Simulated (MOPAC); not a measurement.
# CH3BrF2OTi (SMILES C[O][Ti]([F])([F])[Br]): PM7

What is the vertical ionisation energy of CH3BrF2OTi at PM7? 

The calculation is run with MOPAC 23.2.5.

**1. The molecule**

CH3BrF2OTi has 9 atoms, charge 0, and is taken as a singlet. As SMILES, `C[O][Ti]([F])([F])[Br]`. The shape was relaxed beforehand at PM7. This is one conformer, not always the lowest.

Bond lengths: C1–O2 1.382 Å, O2–Ti3 1.747 Å, Ti3–F4 1.725 Å, Ti3–F5 1.725 Å, Ti3–Br6 2.413 Å, C1–H7 1.102 Å, C1–H8 1.102 Å, C1–H9 1.102 Å. Some angles: C1–O2–Ti3 179.7°, O2–Ti3–F4 110.2°, O2–Ti3–F5 110.2°, O2–Ti3–Br6 98.7°, F4–Ti3–F5 128.5°, F4–Ti3–Br6 102.0°, F5–Ti3–Br6 102.0°, O2–C1–H7 108.5°, O2–C1–H8 108.5°, O2–C1–H9 108.2°.

**2. Vibrational wavenumbers at PM7**

calc.mop reads:

```
THERMO(200,600,200) FORCE PM7 AUX(PRECISION=6) THREADS=1
PM7 frequencies

C      0.109027 1    -1.345249 1     0.854555 1
O      0.083454 1    -0.235440 1     0.031298 1
Ti     0.055836 1     1.162877 1    -1.014967 1
F     -1.051578 1     0.912275 1    -2.313817 1
F      1.612469 1     1.905494 1    -1.058058 1
Br    -1.177915 1     2.664160 1     0.416135 1
H      1.159909 1    -1.598978 1     1.067256 1
H     -0.392686 1    -2.177531 1     0.335419 1
H     -0.423459 1    -1.095645 1     1.786738 1
```

The run is started by

```console
$ mopac calc.mop
```

calc.out:

```text
MOPAC v23.2.5
PM7 CALCULATION RESULTS
[...]
           Empirical Formula: C H3 O Ti F2 Br  =     9 atoms
      MOLECULAR POINT GROUP   :   Cs
[...]
 DIPOLE           X         Y         Z       TOTAL
 POINT-CHG.    -4.189    -0.835    -0.030     4.271
 HYBRID         0.854     1.417     0.051     1.655
 SUM           -3.335     0.582     0.021     3.386
          GRADIENT NORM =   0.07151
[...]
          ZERO POINT ENERGY      27.103 KCAL/MOL
[...]
 FREQUENCY            49.61         C 1 -- H 9         +33.4% (999.0%)      0.0%
[...]
 FREQUENCY            88.87         C 1 -- Ti3         +23.4% (644.5%)      1.1%
[...]
 FREQUENCY          1396.75         C 1 -- H 8         +29.7% ( 55.7%)      0.8%
[...]
 FREQUENCY          2640.21         C 1 -- H 9         +65.0% ( 83.6%)     99.7%
[...]
 FREQUENCY          2641.12         C 1 -- H 8         +48.6% ( 72.3%)     98.0%
[...]
 FREQUENCY          2731.65         C 1 -- H 7         +33.4% ( 55.5%)     96.3%
[...]
   TEMP. (K)   PARTITION FUNCTION   H.O.F.    ENTHALPY  HEAT CAPACITY ENTROPY
                                   KCAL/MOL   CAL/MOLE    CAL/K/MOL  CAL/K/MOL
 298.00  VIB.     0.8479D+03                  3861.2657    20.6522    26.3565
         ROT.     0.6174D+06                   888.2803     2.9808    29.4766
         INT.     0.5235D+09                  4749.5460    23.6330    55.8331
         TRA.     0.2670D+28                  1480.4672     4.9680    41.7344
         TOT.                     -287.964    6230.0131    28.6011    97.5675
 200.00  VIB.     0.8467D+02                  2010.7222    17.0124    18.8744
         ROT.     0.3394D+06                   596.1613     2.9808    28.2879
[...]
           FORCE CONSTANT IN CARTESIAN COORDINATES (Millidynes/A)
    ATOM   CHEMICAL       X               Y               Z
   NUMBER   SYMBOL  FORCE CONSTANT  FORCE CONSTANT  FORCE CONSTANT
      1       C        7.669341        6.245922        6.227580
      2       O       10.127335        1.157466        1.034324
      3      Ti        5.477230        2.404001        6.229221
      4       F        0.548371        0.361733        3.041301
      5       F        0.547360        0.487989        2.916057
      6      Br        0.174891        1.828850        0.120288
      7       H        1.198347        1.413836        2.743002
      8       H        1.197526        1.223242        2.934416
      9       H        1.186527        3.596736        0.561192
[...]
 * JOB ENDED NORMALLY *
[...]
```

Wall time 0.36 s (1 thread of Arm Neoverse N1, shared host).

**3. The doublet cation: a single-point energy at PM7**

mol.mop reads:

```
DISP CHARGE=1 UHF 1SCF PM7 THREADS=1 AUX(PRECISION=6)
CH3BrF2OTi

C 0.109027 1 -1.345249 1 0.854555 1
O 0.083454 1 -0.235440 1 0.031298 1
Ti 0.055836 1 1.162877 1 -1.014967 1
F -1.051578 1 0.912275 1 -2.313817 1
F 1.612469 1 1.905494 1 -1.058058 1
Br -1.177915 1 2.664160 1 0.416135 1
H 1.159909 1 -1.598978 1 1.067256 1
H -0.392686 1 -2.177531 1 0.335419 1
H -0.423459 1 -1.095645 1 1.786738 1
```

The run is started by

```console
$ mopac mol.mop
```

mol.out:

```text
MOPAC v23.2.5
PM7 CALCULATION RESULTS
[...]
           Empirical Formula: C H3 O Ti F2 Br  =     9 atoms
      MOLECULAR POINT GROUP   :   Cs
[...]
     SCF FIELD WAS ACHIEVED
[...]
                              SUM =        -67.29679 KCAL/MOL = FINAL HEAT OF FORMATION
          TOTAL ENERGY            =      -1688.71039 EV
          ELECTRONIC ENERGY       =      -4558.51127 EV
          CORE-CORE REPULSION     =       2869.80088 EV
          COSMO AREA              =        147.72 SQUARE ANGSTROMS
          COSMO VOLUME            =        142.56 CUBIC ANGSTROMS
          IONIZATION POTENTIAL    =         16.154482 EV
          ALPHA SOMO LUMO (EV)    =        -16.234 -6.077
          BETA  SOMO LUMO (EV)    =        -16.154 -9.135
          NO. OF ALPHA ELECTRONS  =         19
          NO. OF BETA  ELECTRONS  =         18
          MOLECULAR WEIGHT        =        196.8349         POINT GROUP:  Cs
[...]
                             CARTESIAN COORDINATES
   1    C        0.109027000    -1.345249000     0.854555000
   2    O        0.083454000    -0.235440000     0.031298000
   3   Ti        0.055836000     1.162877000    -1.014967000
   4    F       -1.051578000     0.912275000    -2.313817000
   5    F        1.612469000     1.905494000    -1.058058000
   6   Br       -1.177915000     2.664160000     0.416135000
   7    H        1.159909000    -1.598978000     1.067256000
   8    H       -0.392686000    -2.177531000     0.335419000
   9    H       -0.423459000    -1.095645000     1.786738000
           Empirical Formula: C H3 O Ti F2 Br  =     9 atoms
      MOLECULAR POINT GROUP   :   Cs
[...]
              NET ATOMIC CHARGES AND DIPOLE CONTRIBUTIONS
  ATOM NO.   TYPE          CHARGE      No. of ELECS.   s-Pop       p-Pop       d-Pop
    1          C          -0.117715        4.1177     1.09132     3.02639
    2          O          -0.337796        6.3378     1.65745     4.68035
    3         Ti           0.982038        3.0180     0.44425     0.36676     2.20696
    4          F          -0.311839        7.3118     1.90575     5.40609
    5          F          -0.313061        7.3131     1.90570     5.40737
    6         Br           0.601847        6.3982     1.82869     4.56750     0.00196
    7          H           0.170503        0.8295     0.82950
    8          H           0.170542        0.8295     0.82946
    9          H           0.155482        0.8445     0.84452
 DIPOLE           X         Y         Z       TOTAL
 POINT-CHG.    -1.978    -1.068     5.018     5.499
 HYBRID         0.601     0.185    -1.431     1.563
 SUM           -1.377    -0.883     3.588     3.943
[...]
                    (S**2)  =    0.759588
[...]
 * JOB ENDED NORMALLY *
[...]
```

Run time: 0.53 s. Hardware: 1 thread of Arm Neoverse N1, shared host.

**4. Summary of results**

Level: PM7.

| quantity | value |
| --- | --- |
| run 2, PM7: heat of formation | -288.0 kcal/mol |
| run 2, PM7: lowest harmonic wavenumber | 50 cm⁻¹ |
| run 2, PM7: highest harmonic wavenumber | 2732 cm⁻¹ |
| run 2, PM7: zero-point energy | 113.4 kJ/mol |
| doublet cation: total energy | -62.05896 Eh |
| doublet cation: HOMO energy (over α and β) | -16.15 eV |
| doublet cation: LUMO energy (over α and β) | -9.13 eV |
| doublet cation: dispersion energy | -2.90 kJ/mol |
| doublet cation: heat of formation | -67.3 kcal/mol |
| doublet cation: ⟨S²⟩ | 0.760 |
| vertical ionisation energy (to the doublet cation) | 9.569 eV |

The vertical ionisation energy comes to 9.57 eV (221 kcal/mol). All 21 modes (run 2, PM7) are real, so the shape is a minimum at this level.
